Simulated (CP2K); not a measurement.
# GFN1-xTB run of C2H2FSe− (SMILES F/C=C/[Se-]), part 2 of 2

CP2K 2026.2. Earlier steps stand in the parts before.

### 3 The distorted shape, same level

The input, molecule.xyz:

```xyz
6

F      1.844588     0.262483    -0.185311
C      0.567640    -0.336986    -0.153458
C     -0.468468     0.364412     0.182315
Se    -2.218094    -0.336268     0.208831
H      0.612275    -1.385514    -0.451338
H     -0.389914     1.404180     0.428935
```

The input, molecule.inp:

```
&GLOBAL
 PROJECT molecule
 RUN_TYPE ENERGY
 PRINT_LEVEL MEDIUM
&END GLOBAL
&FORCE_EVAL
 METHOD QS
 &DFT
  CHARGE -1
  MULTIPLICITY 1
  &QS
   METHOD XTB
   EPS_DEFAULT 1.0E-10
   &XTB
    GFN_TYPE 1
    CHECK_ATOMIC_CHARGES F
   &END XTB
  &END QS
  # cluster boundary conditions
  &POISSON
   PERIODIC NONE
   POISSON_SOLVER ANALYTIC
  &END POISSON
  &SCF
   SCF_GUESS ATOMIC
   EPS_SCF 1.0E-07
   MAX_SCF 80
   ADDED_MOS 8
   &DIAGONALIZATION
    ALGORITHM STANDARD
   &END DIAGONALIZATION
   &MIXING
    METHOD BROYDEN_MIXING
    ALPHA 0.3
    NBUFFER 8
   &END MIXING
  &END SCF
  # extra output
  &PRINT
   &MOMENTS
    PERIODIC F
    REFERENCE COM
    MAX_MOMENT 1
   &END MOMENTS
   &MO ON
    ENERGIES T
    OCCUPATION_NUMBERS T
    NDIGITS 6
    &EACH
     QS_SCF 0
    &END EACH
    ADD_LAST NUMERIC
   &END MO
   &HIRSHFELD OFF
   &END HIRSHFELD
  &END PRINT
 &END DFT
 &SUBSYS
  # box in angstrom
  &CELL
   ABC [angstrom] 16.1 14.8 12.9
   PERIODIC NONE
  &END CELL
  &TOPOLOGY
   COORD_FILE_NAME molecule.xyz
   COORD_FILE_FORMAT XYZ
   &CENTER_COORDINATES
   &END CENTER_COORDINATES
  &END TOPOLOGY
 &END SUBSYS
&END FORCE_EVAL
```

Command:

```bash
$ OMP_NUM_THREADS=1 cp2k.psmp -i molecule.inp > molecule.out 2>&1
```

Standard output:

```text
CP2K| version string:                                       CP2K version 2026.2
 CP2K| Input file name                                              molecule.inp

 GLOBAL| Basis set file name                                           BASIS_SET
 GLOBAL| Potential file name                                           POTENTIAL
 GLOBAL| Coordinate file name                                       molecule.xyz
 GLOBAL| Method name                                                        CP2K
 GLOBAL| Project name                                                   molecule
 GLOBAL| Run type                                                         ENERGY
 GLOBAL| FFT library                                                       FFTW3
 GLOBAL| Diagonalization library                                       ScaLAPACK
 GLOBAL| Global print level                                               MEDIUM
 GLOBAL| Total number of message passing processes                             1
 GLOBAL| Number of threads for this process                                    1
 GLOBAL| CPU model name           Intel(R) Xeon(R) Platinum 8259CL CPU @ 2.50GHz

 CELL| Volume [angstrom^3]:                                          3073.812000
 CELL| Vector a [angstrom]:      16.100     0.000     0.000   |a| =    16.100000
 CELL| Vector b [angstrom]:       0.000    14.800     0.000   |b| =    14.800000
 CELL| Vector c [angstrom]:       0.000     0.000    12.900   |c| =    12.900000
 CELL| Angle (b,c), alpha [degree]:                                    90.000000
 CELL| Angle (a,c), beta  [degree]:                                    90.000000
 CELL| Angle (a,b), gamma [degree]:                                    90.000000
 CELL| Numerically orthorhombic:                                             YES
 CELL| Periodicity                                                          NONE

 GENERATE|  Preliminary Number of Bonds generated:                             0
 GENERATE|  Achieved consistency in connectivity generation.

 xTB| Parameter file                                             xTB1_parameters
 xTB| Basis expansion STO-NG                                                   6
 xTB| Basis expansion STO-NG for Hydrogen                                      4
 xTB| Repulsive pair potential accuracy                               0.1000E-09
 xTB| Repulsive enhancement factor                                      0.000000
 xTB| Halogen interaction potential                                            T
 xTB| Halogen interaction potential cutoff radius                         20.000
 xTB| Nonbonded interactions                                                   F
 xTB| vdW potential type:                                              DFTD3(BJ)
 xTB| D3 Dispersion: Parameter                                         dftd3.dat
 xTB| Huckel constants ks kp kd                        1.850     2.250     2.000
 xTB| Huckel constants ksp k2sh                                  2.080     2.850
 xTB| Mataga-Nishimoto exponent                                            2.000
 xTB| Repulsion potential exponent                                         1.500
 xTB| Coordination number scaling kcn(s) kcn(p) kc     0.006    -0.003    -0.005
 xTB| Electronegativity scaling                                           -0.007
 xTB| Halogen potential scaling kxr kx2                          1.300     0.440
 xTB| SCC mixer:                                                       AUTO
 xTB| tblite accuracy:                                                 1.000E+00
 xTB| tblite SCC mixer damping:                                            0.400
 xTB| tblite SCC mixer iterations:                                           250
 xTB| tblite SCC mixer memory:                                               250
 xTB| tblite SCC mixer solver:                                         GVD
 xTB| tblite SCC mixer omega0:                                         1.000E-02
 xTB| tblite SCC mixer min weight:                                     1.000E+00
 xTB| tblite SCC mixer max weight:                                     1.000E+05
 xTB| tblite SCC mixer weight factor:                                  1.000E-02

 vdW POTENTIAL|                                                   Pair Potential
 vdW POTENTIAL|          DFT-D3 (Version 3.1)
 vdW POTENTIAL|          Potential Form: S. Grimme et al, JCP 132: 154104 (2010)
 vdW POTENTIAL|          BJ Damping: S. Grimme et al, JCC 32: 1456 (2011)
 vdW POTENTIAL|          Cutoff Radius [Bohr]:                             15.00
 vdW POTENTIAL|          s6 Scaling Factor:                               1.0000
 vdW POTENTIAL|          a1 Damping Factor:                               0.6300
 vdW POTENTIAL|          s8 Scaling Factor:                               2.4000
 vdW POTENTIAL|          a2 Damping Factor:                               5.0000
 vdW POTENTIAL|          Cutoff for CN calculation:                   0.1000E-05

 ATOMIC KIND INFORMATION

  1. Atomic kind: F                                     Number of atoms:       1

     Orbital Basis Set                                           Fluorine_STO-6G

       Number of orbital shell sets:                                           2
       Number of orbital shells:                                               2
       Number of primitive Cartesian functions:                               12
       Number of Cartesian basis functions:                                    4
       Number of spherical basis functions:                                    4
       Norm type:                                                              2

[... 115 lines left out ...]
 SCF WAVEFUNCTION OPTIMIZATION

  Step     Update method      Time    Convergence         Total energy    Change
  ------------------------------------------------------------------------------
     1 NoMix/Diag. 0.30E+00    0.0     0.90088899       -13.8921325853 -1.39E+01
     2 Mixing/Diag.0.30E+00    0.0     0.96431567       -13.7503239150  1.42E-01
     3 Broy./Diag. 0.30E+00    0.0     1.56106874       -13.9133425944 -1.63E-01
     4 Broy./Diag. 0.30E+00    0.0     1.00295557       -13.5843237059  3.29E-01
     5 Broy./Diag. 0.30E+00    0.0     0.25626354       -13.8514996472 -2.67E-01
     6 Broy./Diag. 0.30E+00    0.0     0.23827804       -13.8777904594 -2.63E-02
     7 Broy./Diag. 0.30E+00    0.0     0.09526144       -13.9117424438 -3.40E-02
     8 Broy./Diag. 0.30E+00    0.0     0.06675082       -13.9260291002 -1.43E-02
     9 Broy./Diag. 0.30E+00    0.0     0.03390379       -13.9340383366 -8.01E-03
    10 Broy./Diag. 0.30E+00    0.0     0.01125438       -13.9316176467  2.42E-03
    11 Broy./Diag. 0.30E+00    0.0     0.00981099       -13.9302437283  1.37E-03
    12 Broy./Diag. 0.30E+00    0.0     0.01432607       -13.9354647130 -5.22E-03
    13 Broy./Diag. 0.30E+00    0.0     0.01079288       -13.9400244843 -4.56E-03
    14 Broy./Diag. 0.30E+00    0.0     0.00664219       -13.9414664761 -1.44E-03
    15 Broy./Diag. 0.30E+00    0.0     0.00557485       -13.9417076581 -2.41E-04
    16 Broy./Diag. 0.30E+00    0.0     0.00043880       -13.9416480949  5.96E-05
    17 Broy./Diag. 0.30E+00    0.0     0.00164143       -13.9418206360 -1.73E-04
    18 Broy./Diag. 0.30E+00    0.0     0.00135426       -13.9418796345 -5.90E-05
    19 Broy./Diag. 0.30E+00    0.0     0.00048093       -13.9418484670  3.12E-05
    20 Broy./Diag. 0.30E+00    0.0     0.00002878       -13.9418458791  2.59E-06
    21 Broy./Diag. 0.30E+00    0.0     0.00013973       -13.9417983167  4.76E-05
    22 Broy./Diag. 0.30E+00    0.0     0.00016351       -13.9417850358  1.33E-05
    23 Broy./Diag. 0.30E+00    0.0     0.00000826       -13.9418119514 -2.69E-05
    24 Broy./Diag. 0.30E+00    0.0     0.00007322       -13.9417910932  2.09E-05
    25 Broy./Diag. 0.30E+00    0.0     0.00001404       -13.9417952100 -4.12E-06
    26 Broy./Diag. 0.30E+00    0.0     0.00003903       -13.9417998294 -4.62E-06
    27 Broy./Diag. 0.30E+00    0.0     0.00003251       -13.9418018336 -2.00E-06
    28 Broy./Diag. 0.30E+00    0.0     0.00001424       -13.9418026036 -7.70E-07
    29 Broy./Diag. 0.30E+00    0.0     0.00000604       -13.9418028148 -2.11E-07
    30 Broy./Diag. 0.30E+00    0.0     0.00000533       -13.9418032229 -4.08E-07
    31 Broy./Diag. 0.30E+00    0.0     0.00000007       -13.9418033007 -7.78E-08

  *** SCF run converged in    31 steps ***

  Core Hamiltonian energy:                                    -14.19362246067972
  Repulsive potential energy:                                   0.10684899172591
  Electronic energy:                                            0.15563100162489
  DFTB3 3rd order energy:                                      -0.00901861954882
  Dispersion energy:                                           -0.00164221377245
  Correction for halogen bonding:                               0.00000000000000

  Total energy:                                               -13.94180330065018

 MULLIKEN POPULATION ANALYSIS

  # Atom   Element   Kind        Atomic population                    Net charge
       1     F          1                 7.374309                     -0.374309
       2     C          2                 3.917337                      0.082663
       3     C          2                 4.103573                     -0.103573
       4     Se         3                 6.522355                     -0.522355
       5     H          4                 1.044543                     -0.044543
       6     H          4                 1.037884                     -0.037884
 # Total charge                          24.000000                     -1.000000

 TB_DIPOLE| Dipole type                                             non-periodic
 TB_DIPOLE| Ref. Point [Bohr]      13.45166984      13.64298793      12.41248541
 TB_DIPOLE| Moment [a.u.]          -1.07205483      -0.28494862       0.07515130
 TB_DIPOLE| Moment [Debye]         -2.72489132      -0.72426708       0.19101553
 TB_DIPOLE| Derivative [a.u.]       0.00000000       0.00000000       0.00000000

 MO| EIGENVALUES AND OCCUPATION NUMBERS
 MO|
 MO|  Index      Eigenvalue [a.u.]        Eigenvalue [eV]             Occupation
 MO|      1              -0.612075             -16.655401               2.000000
 MO|      2              -0.529263             -14.401985               2.000000
 MO|      3              -0.420129             -11.432284               2.000000
[... 16 lines of this table left out ...]
 MO|     20               0.284306               7.736356               0.000000
 MO| Sum:                                                              24.000000
 MO| E(Fermi):           -0.093061 a.u.         -2.532326 eV
 MO| Band gap:            0.109163 a.u.          2.970475 eV

 ENERGY| Total FORCE_EVAL ( QS ) energy [hartree]            -13.941803300650182

 MEMORY| Estimated peak process memory [MiB]                                 199

 -------------------------------------------------------------------------------
 ----                             MULTIGRID INFO                            ----
 -------------------------------------------------------------------------------
 total grid count     :          3422              cutoff [a.u.]            1.00

 -------------------------------------------------------------------------------
 -                                                                             -
 -                                T I M I N G                                  -
 -                                                                             -
 -------------------------------------------------------------------------------
 SUBROUTINE                       CALLS  ASD         SELF TIME        TOTAL TIME
                                MAXIMUM       AVERAGE  MAXIMUM  AVERAGE  MAXIMUM
 CP2K                                 1  1.0    0.011    0.011    0.289    0.289
 qs_init_subsys                       1  2.0    0.004    0.004    0.177    0.177
 qs_dispersion_pairpot_init           1  3.0    0.156    0.156    0.156    0.156
 qs_energies                          1  2.0    0.000    0.000    0.096    0.096
 scf_env_do_scf                       1  3.0    0.000    0.000    0.089    0.089
 scf_env_do_scf_inner_loop           31  4.0    0.003    0.003    0.089    0.089
 qs_scf_new_mos                      31  5.0    0.001    0.001    0.071    0.071
 calculate_dm_sparse                 32  6.0    0.000    0.000    0.044    0.044
 cp_dbcsr_plus_fm_fm_t               32  7.0    0.001    0.001    0.044    0.044
 dbcsr_multiply_generic              32  8.0    0.002    0.002    0.032    0.032
 eigensolver                         32  6.0    0.002    0.002    0.019    0.019
 make_m2s                            64  9.0    0.001    0.001    0.018    0.018
 dbcsr_complete_redistribute         97  8.3    0.005    0.005    0.013    0.013
 cp_fm_syevd                         32  7.0    0.000    0.000    0.013    0.013
 copy_dbcsr_to_fm                    33  5.9    0.001    0.001    0.011    0.011
 -------------------------------------------------------------------------------

 -------------------------------------------------------------------------------
```

Wall time 1.5 s (1 thread of Intel Xeon Platinum 8259CL at 2.50GHz (Skylake/Cascade Lake), shared host); peak memory 0.19 GiB.

### 4 Summary of results

The summary covers parts 1 to 2.

Level: GFN1-xTB.

```
                              quantity         value
             first shape: total energy  -13.94322 Eh
              first shape: HOMO energy      -2.51 eV
              first shape: LUMO energy       0.41 eV
            first shape: HOMO–LUMO gap       2.93 eV
        first shape: dispersion energy  -4.32 kJ/mol
         distorted shape: total energy  -13.94180 Eh
          distorted shape: HOMO energy      -2.53 eV
          distorted shape: LUMO energy       0.44 eV
        distorted shape: HOMO–LUMO gap       2.97 eV
    distorted shape: dispersion energy  -4.31 kJ/mol
energy change with the atoms displaced      0.039 eV
```

With the atoms displaced the energy rises by 0.04 eV (0.9 kcal/mol). The first shape isn't relaxed at this level, so the change isn't measured from a minimum.
